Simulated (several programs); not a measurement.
# What each method gives for BeS (honeycomb monolayer)

A free-standing honeycomb monolayer of BeS, relaxed with r2SCAN in the unnamed code, was computed with several methods. In-plane lattice: a = 3.449 Å, b = 3.449 Å, γ = 120.0°; thickness between the outer nuclei 0.00 Å. Be has 3 S at 1.99 Å; S has 3 Be at 1.99 Å. Note: simulated data, non-magnetic, for a generated structure that need not be the stable one.

```cif
data_structure
_symmetry_space_group_name_H-M 'P 1'
_symmetry_Int_Tables_number 1
_cell_length_a 3.4487
_cell_length_b 3.4487
_cell_length_c 24.6000
_cell_angle_alpha 90.000
_cell_angle_beta 90.000
_cell_angle_gamma 120.000
_cell_volume 253.39
loop_
_atom_site_label
_atom_site_type_symbol
_atom_site_fract_x
_atom_site_fract_y
_atom_site_fract_z
_atom_site_occupancy
Be1 Be 0.33333 0.66667 0.33333 1
S1 S 0.66667 0.33333 0.33333 1
```
The sheet repeats along a and b alone.

Gaps and times are for a single point on this cell. Times are rough, from shared hosts (AMD EPYC 7R13 Processor; Arm Neoverse V1; NVIDIA H100 80GB HBM3), and each method has its own mesh and cell size. PM6 (MOPAC), PM7 (MOPAC), GFN1-xTB (tblite), GFN2-xTB (tblite) treat a cluster of cells at its zone centre, which samples few k points: where these miss a band edge, the gap comes out too large for that reason alone. Gaps from k meshes are read at a limited set of points (mesh, symmetry points, PBE's band edges), so each method's own least gap may be somewhat smaller. xTB and the PM methods were fitted mostly to molecules, and can miss a solid's gap by electronvolts. Minimal bases can be far off for gaps. Times of the plane-wave ladder aren't listed, since it ran on unlike processors and cards. GLLB-SC's gap includes the derivative discontinuity. d marks a direct gap, i an indirect one (no mark: not told apart), a dash a value that wasn't computed or didn't pass its checks.

```json
{"method": "PM6 (MOPAC)", "kind": "semi-empirical", "gap (eV)": "8.91", "atoms computed": "cluster", "processor time": "–"}
{"method": "PM7 (MOPAC)", "kind": "semi-empirical", "gap (eV)": "7.72", "atoms computed": "cluster", "processor time": "–"}
{"method": "GFN1-xTB (tblite)", "kind": "tight binding", "gap (eV)": "3.85", "atoms computed": "cluster", "processor time": "–"}
{"method": "GFN2-xTB (tblite)", "kind": "tight binding", "gap (eV)": "4.14", "atoms computed": "cluster", "processor time": "–"}
{"method": "light PBE (260 eV and a coarse mesh)", "kind": "light plane-wave", "gap (eV)": "4.49 i", "atoms computed": "2", "processor time": "2.6 s"}
{"method": "PBE/single zeta (GPAW)", "kind": "small basis", "gap (eV)": "4.59 i", "atoms computed": "2", "processor time": "–"}
{"method": "LDA", "kind": "semilocal", "gap (eV)": "4.29 i", "atoms computed": "2", "processor time": "–"}
{"method": "PBE", "kind": "semilocal", "gap (eV)": "4.48 i", "atoms computed": "2", "processor time": "–"}
{"method": "GLLB-SC (GPAW)", "kind": "model potential", "gap (eV)": "7.71", "atoms computed": "2", "processor time": "–"}
{"method": "r2SCAN", "kind": "semilocal", "gap (eV)": "5.06 i", "atoms computed": "2", "processor time": "–"}
{"method": "LC-ωPBE", "kind": "hybrid", "gap (eV)": "10.27 i", "atoms computed": "2", "processor time": "–"}
{"method": "PBE0", "kind": "hybrid", "gap (eV)": "6.35 i", "atoms computed": "2", "processor time": "–"}
{"method": "HSE06", "kind": "hybrid", "gap (eV)": "5.60 i", "atoms computed": "2", "processor time": "–"}
{"method": "r2SCANh", "kind": "hybrid", "gap (eV)": "5.71 i", "atoms computed": "2", "processor time": "–"}
```

Against HSE06 (5.60 eV) and with closed or daggered gaps left aside, the nearest gap at the points sampled is that of r2SCANh (+0.11 eV) and the farthest that of LC-ωPBE (+4.67 eV). HSE06 is only a yardstick of convenience: for gaps this wide it usually falls short of measured ones, so a larger value can be the better one.
